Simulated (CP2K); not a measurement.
# HBr (hydrogen bromide) at B3LYP/DZVP-MOLOPT-PBE-GTH (core potential, admm exchange DEFAULT, admm type ADMMS, dipole form LENGTH, ngrids 4), part 2 of 2

CP2K 2026.2.

## (3) The distorted shape, same level

Input file mol.inp:

```
&GLOBAL
    PROJECT_NAME mol
    RUN_TYPE ENERGY
    PRINT_LEVEL MEDIUM
&END GLOBAL

&FORCE_EVAL
    METHOD QUICKSTEP
    &DFT
        BASIS_SET_FILE_NAME BASIS_MOLOPT_UZH
        BASIS_SET_FILE_NAME BASIS_ADMM_UZH
        POTENTIAL_FILE_NAME GTH_POTENTIALS
        CHARGE 0
        MULTIPLICITY 1
        &QS
            METHOD GAPW
            EPS_DEFAULT 1.0E-10
        &END QS
        &MGRID
            CUTOFF 250
            REL_CUTOFF 40
            NGRIDS 4
        &END MGRID
        &POISSON
            PERIODIC NONE
            POISSON_SOLVER WAVELET
        &END POISSON
        &SCF
            SCF_GUESS ATOMIC
            EPS_SCF 5.0E-07
            MAX_SCF 100
            &DIAGONALIZATION
                ALGORITHM STANDARD
            &END DIAGONALIZATION
            &MIXING
                METHOD DIRECT_P_MIXING
                ALPHA 0.4
            &END MIXING
        &END SCF
        &XC
            &XC_FUNCTIONAL
                &HYB_GGA_XC_B3LYP
                &END HYB_GGA_XC_B3LYP
            &END XC_FUNCTIONAL
            &HF
                FRACTION 0.2
                &SCREENING
                    EPS_SCHWARZ 1.0E-09
                    SCREEN_ON_INITIAL_P F
                &END SCREENING
                &INTERACTION_POTENTIAL
                    POTENTIAL_TYPE COULOMB
                &END INTERACTION_POTENTIAL
                &MEMORY
                    MAX_MEMORY 1050
                &END MEMORY
            &END HF
        &END XC
        &AUXILIARY_DENSITY_MATRIX_METHOD
            ADMM_TYPE ADMMS
            EXCH_CORRECTION_FUNC DEFAULT
        &END AUXILIARY_DENSITY_MATRIX_METHOD
        &PRINT
            &MOMENTS
                PERIODIC F
                REFERENCE COM
                MAX_MOMENT 1
            &END MOMENTS
            &MO ON
                ENERGIES T
                OCCUPATION_NUMBERS T
                NDIGITS 6
                &EACH
                    QS_SCF 0
                &END EACH
                ADD_LAST NUMERIC
            &END MO
            &HIRSHFELD OFF
            &END HIRSHFELD
        &END PRINT
    &END DFT
    &SUBSYS
        &CELL
            ABC [angstrom] 8.1 8.1 8.1
            PERIODIC NONE
        &END CELL
        &COORD
            UNIT bohr
            Br    -0.8993755     0.3249630    -0.4548136
            H      1.1241981    -0.4061966     0.5685052
        &END COORD
        &TOPOLOGY
            &CENTER_COORDINATES
            &END CENTER_COORDINATES
        &END TOPOLOGY
        &KIND Br
            BASIS_SET ORB DZVP-MOLOPT-PBE-GTH-q7
            BASIS_SET AUX_FIT admm-dzp-q7
            POTENTIAL GTH-PADE-q7
        &END KIND
        &KIND H
            BASIS_SET ORB DZVP-MOLOPT-PBE-GTH-q1
            BASIS_SET AUX_FIT admm-dzp-q1
            POTENTIAL GTH-PADE-q1
        &END KIND
    &END SUBSYS
    &PROPERTIES
        &TDDFPT
            NSTATES 4
            MAX_ITER 50
            CONVERGENCE [eV] 1.0E-04
            &DIPOLE_MOMENTS
                DIPOLE_FORM LENGTH
            &END DIPOLE_MOMENTS
        &END TDDFPT
    &END PROPERTIES
&END FORCE_EVAL
```

Run with:

```
$ OMP_NUM_THREADS=1 cp2k.psmp -i mol.inp -o mol.out
```

Standard output:

```text
CP2K| version string:                                       CP2K version 2026.2
 CP2K| Input file name                                                   mol.inp

 GLOBAL| Basis set file name                                    BASIS_MOLOPT_UZH
 GLOBAL| Potential file name                                      GTH_POTENTIALS
 GLOBAL| Coordinate file name                                      __STD_INPUT__
 GLOBAL| Method name                                                        CP2K
 GLOBAL| Project name                                                        mol
 GLOBAL| Run type                                                         ENERGY
 GLOBAL| FFT library                                                       FFTW3
 GLOBAL| Diagonalization library                                       ScaLAPACK
 GLOBAL| Global print level                                               MEDIUM
 GLOBAL| Total number of message passing processes                             1
 GLOBAL| Number of threads for this process                                    1
 GLOBAL| CPU model name                          AMD EPYC 9R45 96-Core Processor

 CELL| Volume [angstrom^3]:                                           531.441000
 CELL| Vector a [angstrom]:       8.100     0.000     0.000   |a| =     8.100000
 CELL| Vector b [angstrom]:       0.000     8.100     0.000   |b| =     8.100000
 CELL| Vector c [angstrom]:       0.000     0.000     8.100   |c| =     8.100000
 CELL| Angle (b,c), alpha [degree]:                                    90.000000
 CELL| Angle (a,c), beta  [degree]:                                    90.000000
 CELL| Angle (a,b), gamma [degree]:                                    90.000000
 CELL| Numerically orthorhombic:                                             YES
 CELL| Periodicity                                                          NONE

 GENERATE|  Preliminary Number of Bonds generated:                             0
 GENERATE|  Achieved consistency in connectivity generation.

 DFT| Spin restricted Kohn-Sham (RKS) calculation                            RKS
 DFT| Multiplicity                                                             1
 DFT| Number of spin states                                                    1
 DFT| Charge                                                                   0
 DFT| Self-interaction correction (SIC)                                       NO
 DFT| Cutoffs: density                                              1.000000E-10
 DFT|          gradient                                             1.000000E-10
 DFT|          tau                                                  1.000000E-10
 DFT|          cutoff_smoothing_range                               0.000000E+00
 DFT| XC density smoothing                                                  NONE
 DFT| XC derivatives                                                          PW

 FUNCTIONAL| HYB_GGA_XC_B3LYP:
 FUNCTIONAL| {scale=1.000, spin-unpolarized}

 QS| Method:                                                                GAPW
 QS| Density plane wave grid type                        NON-SPHERICAL FULLSPACE
 QS| Number of grid levels:                                                    4
 QS| Density cutoff [a.u.]:                                                125.0
 QS| Multi grid cutoff [a.u.]: 1) grid level                               125.0
 QS|                           2) grid level                                41.7
 QS|                           3) grid level                                13.9
 QS|                           4) grid level                                 4.6
 QS| Grid level progression factor:                                          3.0
 QS| Relative density cutoff [a.u.]:                                        20.0
 QS| Interaction thresholds: eps_pgf_orb:                                1.0E-05
 QS|                         eps_filter_matrix:                          0.0E+00
 QS|                         eps_core_charge:                            1.0E-12
 QS|                         eps_rho_gspace:                             1.0E-10
 QS|                         eps_rho_rspace:                             1.0E-10
 QS|                         eps_gvg_rspace:                             1.0E-05
 QS|                         eps_ppl:                                    1.0E-02
 QS|                         eps_ppnl:                                   1.0E-07
 QS| GAPW|      One center basis from orbital basis primitives
 QS| GAPW|                   eps_fit:                                    1.0E-04
 QS| GAPW|                   eps_iso:                                    1.0E-12
 QS| GAPW|                   eps_svd:                                    1.0E-08
 QS| GAPW|                   eps_cpc:                                    1.0E-10
 QS| GAPW|   atom-r-grid: quadrature:                                     GC_LOG
 QS| GAPW|      atom-s-grid:  max l :                                          4
 QS| GAPW|      max_l_rho0 :                                                   2
 QS| GAPW|      At least one kind is NOT PAW, i.e. it has only soft AO
 QS| GAPW|      The NOT PAW atoms are treated fully GPW

 ADMM| Specific ADMM type specified                                        ADMMS
 ADMM| Density matrix purification method                                   NONE
 ADMM| Orbital projection with charge constrain
 ADMM| Use Merlot (2014) scaling model
 ADMM| eps_filter                                                0.000000000
 ADMM| Exchange functional in correction term                            (W)PBEX

 ATOMIC KIND INFORMATION

[... 164 lines left out ...]
  Step     Update method      Time    Convergence         Total energy    Change
[... 15 lines left out ...]
  *** SCF run converged in    12 steps ***
[... 10 lines left out ...]
  Core Hamiltonian energy:                                      6.76250851600942
  Hartree energy:                                              11.05774628854742
  Exchange-correlation energy:                                 -2.44072983526159
  Hartree-Fock Exchange energy:                                -0.54988950677647
[... 4 lines left out ...]
  Total energy:                                               -14.10288379620993
[... 25 lines left out ...]
  Dipoles are based on the traditional operator.
  Dipole moment [Debye]
[... 20 lines left out ...]
 TDDFPT| Davidson iteration convergence                                0.367E-05
[... 22 lines left out ...]
          Step            Time         Convergence           Conv. states
[... 2 lines left out ...]
    State    Exc. energy (eV)      Convergence (eV)
[... 7 lines left out ...]
    State    Exc. energy (eV)      Convergence (eV)
[... 7 lines left out ...]
    State    Exc. energy (eV)      Convergence (eV)
[... 7 lines left out ...]
    State    Exc. energy (eV)      Convergence (eV)
[... 5 lines left out ...]
             4             0.9          4.2817E-05                      3

    State    Exc. energy (eV)      Convergence (eV)
        1       8.2548965            -9.7851E-09
        2       8.2610169            -1.0713E-08
        3      13.7523510            -2.8078E-05
        4      14.3191772            -8.3784E-04

             5             0.9          3.0790E-05                      3

    State    Exc. energy (eV)      Convergence (eV)
        1       8.2548965            -2.4022E-11
        2       8.2610169            -2.0066E-11
        3      13.7523505            -4.7784E-07
        4      14.3167217            -2.4555E-03

             6             0.9          9.0238E-05                      3

    State    Exc. energy (eV)      Convergence (eV)
        1       8.2548965            -1.2084E-14
        2       8.2610169            -9.0632E-15
        3      13.7523505            -3.0455E-09
        4      14.3166829            -3.8846E-05

             7             0.9          1.4276E-06                      4

 -------------------------------------------------------------------------------
 -  TDDFPT run converged in 7 iteration(s)
 -------------------------------------------------------------------------------

 R-TDDFPT states of multiplicity 1
 Transition dipoles calculated using length formulation

         State    Excitation        Transition dipole (a.u.)        Oscillator
         number   energy (eV)       x           y           z     strength (a.u.)
         ------------------------------------------------------------------------
 TDDFPT|      1       8.25490  -6.6049E-05  1.6512E-02  1.2108E-02   8.47932E-05
 TDDFPT|      2       8.26102  -7.9901E-03 -1.0696E-02  1.4884E-02   8.09136E-05
 TDDFPT|      3      13.75235  -1.1024E+00  4.0178E-01 -5.6218E-01   5.70319E-01
 TDDFPT|      4      14.31668  -2.6670E-03  2.2411E-01  1.6415E-01   2.70697E-02

 TDDFPT : CheckSum E =   0.84641784E+00

 TDDFPT : CheckSum F =   0.57096095E+00

 -------------------------------------------------------------------------------
 -                            Excitation analysis                              -
 -------------------------------------------------------------------------------
        State             Occupied              Virtual             Excitation
        number             orbital              orbital             amplitude
 -------------------------------------------------------------------------------
             1   8.25490 eV
                                 4                    5               0.744368
                                 3                    5              -0.662999
             2   8.26102 eV
                                 3                    5              -0.744378
                                 4                    5              -0.663011
             3  13.75235 eV
                                 2                    5              -0.945839
                                 3                   10               0.180239
                                 4                    9              -0.179587
                                 4                   10               0.104947
                                 3                    9               0.104108
                                 3                    7               0.070633
                                 4                    8               0.069951
                                 2                   11              -0.067496
             4  14.31668 eV
                                 4                    6              -0.735723
                                 3                    6               0.668269
                                 3                   12              -0.050217
 -------------------------------------------------------------------------------

 -------------------------------------------------------------------------------
 -                            Natural Orbital analysis                         -
 -------------------------------------------------------------------------------
   STATE NR.      1             8.25490 eV
     Particle-Hole state: 1   Spin:1     Eigenvalue: 0.99658   Sum Eigv: 0.99658
   STATE NR.      2             8.26102 eV
     Particle-Hole state: 1   Spin:1     Eigenvalue: 0.99657   Sum Eigv: 0.99657
   STATE NR.      3            13.75235 eV
     Particle-Hole state: 1   Spin:1     Eigenvalue: 0.90213   Sum Eigv: 0.90213
     Particle-Hole state: 2   Spin:1     Eigenvalue: 0.04909   Sum Eigv: 0.95123
     Particle-Hole state: 3   Spin:1     Eigenvalue: 0.04821   Sum Eigv: 0.99943
   STATE NR.      4            14.31668 eV
     Particle-Hole state: 1   Spin:1     Eigenvalue: 0.99546   Sum Eigv: 0.99546
 -------------------------------------------------------------------------------

 ENERGY| Total FORCE_EVAL ( QS ) energy [hartree]            -14.102883796209930

 MEMORY| Estimated peak process memory [MiB]                                 593

 -------------------------------------------------------------------------------
 ----                             MULTIGRID INFO                            ----
 -------------------------------------------------------------------------------
 count for grid        1:           2226          cutoff [a.u.]          125.00
 count for grid        2:           2243          cutoff [a.u.]           41.67
 count for grid        3:           1149          cutoff [a.u.]           13.89
 count for grid        4:            145          cutoff [a.u.]            4.63
 total gridlevel count  :           5763

 -------------------------------------------------------------------------------
 -                                                                             -
 -                                T I M I N G                                  -
 -                                                                             -
 -------------------------------------------------------------------------------
 SUBROUTINE                       CALLS  ASD         SELF TIME        TOTAL TIME
                                MAXIMUM       AVERAGE  MAXIMUM  AVERAGE  MAXIMUM
 CP2K                                 1  1.0    0.025    0.025   13.526   13.526
 qs_energies                          1  2.0    0.000    0.000   13.360   13.360
 qs_energies_properties               1  3.0    0.000    0.000    7.052    7.052
 tddfpt                               1  4.0    0.000    0.000    7.052    7.052
 tddfpt_energies                      1  5.0    0.000    0.000    7.048    7.048
 tddfpt_davidson_solver               1  6.0    0.001    0.001    6.560    6.560
 tddfpt_compute_Aop_evects            7  7.0    0.000    0.000    6.543    6.543
 fhxc_kernel                          7  8.0    0.002    0.002    6.484    6.484
 scf_env_do_scf                       1  3.0    0.000    0.000    6.259    6.259
 scf_env_do_scf_inner_loop           12  4.0    0.001    0.001    6.259    6.259
 qs_ks_update_qs_env                 12  5.0    0.000    0.000    6.056    6.056
 rebuild_ks_matrix                   12  6.0    0.000    0.000    6.055    6.055
 qs_ks_build_kohn_sham_matrix        12  7.0    0.002    0.002    6.055    6.055
 fft_wrap_pw1pw2                   1465 11.3    0.010    0.010    5.913    5.913
 fft_wrap_pw1pw2_130                976 12.4    0.120    0.120    5.718    5.718
 -------------------------------------------------------------------------------

 -------------------------------------------------------------------------------
```

Wall time 14 s (1 thread of AMD EPYC 9R45 (Zen 5), shared host); peak memory 0.58 GiB.

The roots found:

```
excited state  energy (eV)  strength
            1        8.255    0.0001
            2        8.261    0.0001
            3       13.752    0.5703
            4       14.317    0.0271
```

## (4) What came out

This closing draws on all 2 parts.

Level: B3LYP/DZVP-MOLOPT-PBE-GTH (core potential, admm exchange DEFAULT, admm type ADMMS, dipole form LENGTH, ngrids 4).

| quantity | value |
| --- | --- |
| first shape: total energy | -14.11764 Eh |
| first shape: dipole moment | 0.87 D |
| first shape: HOMO energy | -8.48 eV |
| first shape: lowest excitation energy | 7.00 eV |
| distorted shape: total energy | -14.10288 Eh |
| distorted shape: dipole moment | 0.81 D |
| distorted shape: HOMO energy | -8.54 eV |
| distorted shape: lowest excitation energy | 8.25 eV |
| energy change with the Br1–H2 bond shortened from 1.401 to 1.261 Å | 0.401 eV |

In words: With the Br1–H2 bond shortened from 1.401 to 1.261 Å the energy rises by 0.40 eV (38.7 kJ/mol). The first shape isn't relaxed at this level, so the change isn't measured from a minimum. The brightest of the 4 transitions from the ground state lies at 12.66 eV (98 nm, f = 0.731); the lowest, at 7.00 eV, has f = 0.000. The basis has no diffuse functions, so Rydberg states are missing or pushed up, and the true lowest state may lie lower. Roots above 8.5 eV lie over the negative of the HOMO energy, where those of Rydberg kind are poorly described; valence roots are less touched. 
